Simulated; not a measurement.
# CHGaO2: the cost of one run

All numbers below are computed with an electronic-structure code (RKS B3LYP/def2-SVP).

### Step 1. The system as given

Bond lengths: O1–C2 1.303 Å, C2–O3 1.411 Å, C2–Ga4 1.773 Å, O3–Ga4 1.694 Å, Ga4–H5 0.791 Å. Angles: O1–C2–O3 148.9°, O1–C2–Ga4 147.9°, O3–C2–Ga4 63.1°, C2–O3–Ga4 69.0°, C2–Ga4–O3 47.9°, C2–Ga4–H5 117.5°, O3–Ga4–H5 165.4°.

Structure file:

```xyz
5

O     1.5821   -0.1701    1.0700
C     0.4739   -0.3199    0.4013
O    -0.5434   -1.1730   -0.0750
Ga   -0.7676    0.4103   -0.6333
H    -0.6951    1.1792   -0.8045
```

### Step 2. Relaxing the start

Contents of input.yaml:

```yaml
crystal:
  periodic: [false, false, false]
  atoms:
    - { symbol: O, position_ang: [1.5821, -0.1701, 1.07] }
    - { symbol: C, position_ang: [0.4739, -0.3199, 0.4013] }
    - { symbol: O, position_ang: [-0.5434, -1.173, -0.075] }
    - { symbol: Ga, position_ang: [-0.7676, 0.4103, -0.6333] }
    - { symbol: H, position_ang: [-0.6951, 1.1792, -0.8045] }
basis:
  gaussian: { orbitals: def2-SVP }
hamiltonian:
  xc: b3lyp
relax:
  f_tol: 0.02
  max_steps: 40
scf:
  lower_state_search: "off"
```

The run is started by

```bash
$ dft run input.yaml --threads 1 --pin off --max-ram 2048MiB --backend cpu --events-out ev --progress --plain --runs-dir out
```

Q: Estimate wall time and peak memory on 1 thread of Arm Neoverse N1, shared host.

About 1.8 min, with a peak of 0.16 GiB.
